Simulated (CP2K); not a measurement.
# C2H7BGeO (SMILES B1[CH2][GeH2][CH2]O1): GFN0-xTB

What is the energy difference between two shapes of C2H7BGeO at GFN0-xTB? 

The calculation is run with CP2K 2026.2.

3 further runs of the same task are left out: 2 that didn't finish, 1 set aside as unsound or not needed.

## Step 1: Starting point

C2H7BGeO: 12 atoms, total charge 0, spin state singlet. SMILES: `B1[CH2][GeH2][CH2]O1`. The shape comes from GFN2-xTB, which is rough for such elements, and wasn't checked as a minimum. This is one conformer, not always the lowest.

Bond lengths: B1–C2 1.603 Å, C2–Ge3 1.974 Å, Ge3–C4 2.004 Å, B1–O5 1.322 Å, C4–O5 1.419 Å, B1–H6 1.172 Å, C2–H7 1.089 Å, C2–H8 1.089 Å, Ge3–H9 1.507 Å, Ge3–H10 1.507 Å, C4–H11 1.093 Å, C4–H12 1.094 Å. Some angles: B1–C2–Ge3 101.7°, C2–B1–O5 119.4°, C2–Ge3–C4 91.3°, Ge3–C4–O5 106.5°, B1–O5–C4 120.9°, B1–C2–H7 111.6°, B1–C2–H8 112.1°, Ge3–C2–H7 112.2°, Ge3–C2–H8 113.0°, C2–B1–H6 124.2°.

## Step 2: A single-point energy at GFN0-xTB

The input, mol.inp:

```
&GLOBAL
   PROJECT mol
   RUN_TYPE ENERGY
   PRINT_LEVEL MEDIUM
&END GLOBAL

&FORCE_EVAL
   METHOD QUICKSTEP
   &DFT
      &QS
         METHOD XTB
         EPS_DEFAULT 1.0E-10
         &XTB
            GFN_TYPE 0
            CHECK_ATOMIC_CHARGES F
         &END XTB
      &END QS
      &POISSON
         PERIODIC NONE
         POISSON_SOLVER ANALYTIC
      &END POISSON
      &SCF
         SCF_GUESS ATOMIC
         EPS_SCF 1.0E-06
         MAX_SCF 150
         ADDED_MOS 2
         &DIAGONALIZATION
            ALGORITHM STANDARD
         &END DIAGONALIZATION
         &MIXING
            METHOD DIRECT_P_MIXING
            ALPHA 0.4
         &END MIXING
         &SMEAR ON
            METHOD FERMI_DIRAC
            ELECTRONIC_TEMPERATURE [K] 300
         &END SMEAR
      &END SCF
      &PRINT
         &MOMENTS
            PERIODIC F
            REFERENCE COM
            MAX_MOMENT 1
         &END MOMENTS
         &MO ON
            ENERGIES T
            OCCUPATION_NUMBERS T
            NDIGITS 6
            &EACH
               QS_SCF 0
            &END EACH
            ADD_LAST NUMERIC
         &END MO
         &HIRSHFELD OFF
         &END HIRSHFELD
      &END PRINT
   &END DFT
   &SUBSYS
      &CELL
         ABC 16.7 15.6 16.1
         PERIODIC NONE
      &END CELL
      &COORD
         B      6.973025     8.844520     7.971860
         C      7.916985     8.656620     9.253220
         Ge     9.259295     7.376810     8.577510
         C      8.425245     7.395110     6.755200
         O      7.274765     8.221390     6.845570
         H      6.006165     9.507110     7.957500
         H      8.366435     9.599930     9.561230
         H      7.367675     8.282460    10.115680
         H     10.693835     7.838480     8.551290
         H      9.245155     6.000070     9.191310
         H      8.102425     6.410870     6.405190
         H      9.078545     7.815150     5.984320
      &END COORD
   &END SUBSYS
&END FORCE_EVAL
```

On the command line:

```
$ OMP_NUM_THREADS=1 cp2k.psmp mol.inp > mol.out
```

The program printed (excerpt; [...] marks lines left out):

```text
CP2K| version string:                                       CP2K version 2026.2
[...]
 GLOBAL| Method name                                                        CP2K
[...]
 GLOBAL| Run type                                                         ENERGY
[...]
                             - Atoms:                                         12
[...]
                             - Spherical basis functions:                     39
[...]
 Number of electrons:                                                         28
[...]
  Fermi energy:                                                -0.24758165717921
[...]
 TB_DIPOLE| Moment [Debye]          0.54925313      -0.52374859      -0.43576372
 TB_DIPOLE| Derivative [a.u.]       0.00000000       0.00000000       0.00000000
[...]
 ENERGY| Total FORCE_EVAL ( QS ) energy [hartree]            -14.789643147997472
[...]
```

It took 0.45 s on 1 thread of Arm Neoverse N1, shared host; peak memory 0.14 GiB.

## Step 3: The distorted shape at the same level

The input, job.inp:

```
&GLOBAL
 PROJECT_NAME job
 RUN_TYPE ENERGY
 PRINT_LEVEL MEDIUM
&END GLOBAL

&FORCE_EVAL
 METHOD QUICKSTEP
 &DFT
  CHARGE 0
  MULTIPLICITY 1
  &QS
   METHOD XTB
   EPS_DEFAULT 1.0E-10
   &XTB
    GFN_TYPE 0
    CHECK_ATOMIC_CHARGES F
   &END XTB
  &END QS
  &POISSON
   PERIODIC NONE
   POISSON_SOLVER ANALYTIC
  &END POISSON
  &SCF
   SCF_GUESS ATOMIC
   EPS_SCF 1.0E-06
   MAX_SCF 150
   ADDED_MOS 2
   &DIAGONALIZATION
    ALGORITHM STANDARD
   &END DIAGONALIZATION
   &MIXING
    METHOD DIRECT_P_MIXING
    ALPHA 0.4
   &END MIXING
   &SMEAR ON
    METHOD FERMI_DIRAC
    ELECTRONIC_TEMPERATURE [K] 300
   &END SMEAR
  &END SCF
  &PRINT
   &MOMENTS
    PERIODIC F
    REFERENCE COM
    MAX_MOMENT 1
   &END MOMENTS
   &MO ON
    ENERGIES T
    OCCUPATION_NUMBERS T
    NDIGITS 6
    &EACH
     QS_SCF 0
    &END EACH
    ADD_LAST NUMERIC
   &END MO
   &HIRSHFELD OFF
   &END HIRSHFELD
  &END PRINT
 &END DFT
 &SUBSYS
  &CELL
   ABC [angstrom] 16.7 15.6 16.1
   PERIODIC NONE
  &END CELL
  &COORD
   B      6.965246     8.901088     7.947505
   C      7.924282     8.637441     9.229533
   Ge     9.219762     7.379530     8.571236
   C      8.380586     7.404819     6.702918
   O      7.232154     8.228011     6.822767
   H      6.008578     9.510408     7.962329
   H      8.342070     9.595282     9.560598
   H      7.380877     8.275525    10.117869
   H     10.691422     7.841065     8.520181
   H      9.241736     6.004718     9.192477
   H      8.132961     6.441066     6.390538
   H      9.070712     7.790973     5.982131
  &END COORD
 &END SUBSYS
&END FORCE_EVAL
```

On the command line:

```
$ OMP_NUM_THREADS=1 cp2k.psmp -i job.inp > job.out 2>&1
```

The program printed (excerpt; [...] marks lines left out):

```text
CP2K| version string:                                       CP2K version 2026.2
[...]
 GLOBAL| Method name                                                        CP2K
[...]
 GLOBAL| Run type                                                         ENERGY
[...]
                             - Atoms:                                         12
[...]
                             - Spherical basis functions:                     39
[...]
 Number of electrons:                                                         28
[...]
  Fermi energy:                                                -0.25153165520138
[...]
 TB_DIPOLE| Moment [Debye]          0.02344690      -0.04561129      -0.30509289
 TB_DIPOLE| Derivative [a.u.]       0.00000000       0.00000000       0.00000000
[...]
 ENERGY| Total FORCE_EVAL ( QS ) energy [hartree]            -14.782486019705289
[...]
```

Wall time 0.42 s (1 thread of Arm Neoverse N1, shared host); peak memory 0.14 GiB.

## Step 4: Summary of results

Level: GFN0-xTB.

| quantity | value |
| --- | --- |
| first shape: total energy | -14.78964 Eh |
| first shape: dipole moment (from atomic charges alone) | 0.88 D |
| first shape: HOMO energy | -11.33 eV |
| first shape: LUMO energy | -5.84 eV |
| first shape: HOMO–LUMO gap | 5.49 eV |
| first shape: dispersion energy | -9.29 kJ/mol |
| distorted shape: total energy | -14.78249 Eh |
| distorted shape: dipole moment (from atomic charges alone) | 0.31 D |
| distorted shape: HOMO energy | -11.25 eV |
| distorted shape: LUMO energy | -5.95 eV |
| distorted shape: HOMO–LUMO gap | 5.31 eV |
| distorted shape: dispersion energy | -9.26 kJ/mol |
| energy change with the atoms displaced | 0.195 eV |

With the atoms displaced the energy rises by 0.19 eV (18.8 kJ/mol). The first shape isn't relaxed at this level, so the change isn't measured from a minimum. The dipole (first shape) comes from point charges on the atoms alone, without atomic dipoles, so it is partial. The dipole (distorted shape) comes from point charges on the atoms alone, without atomic dipoles, so it is partial.
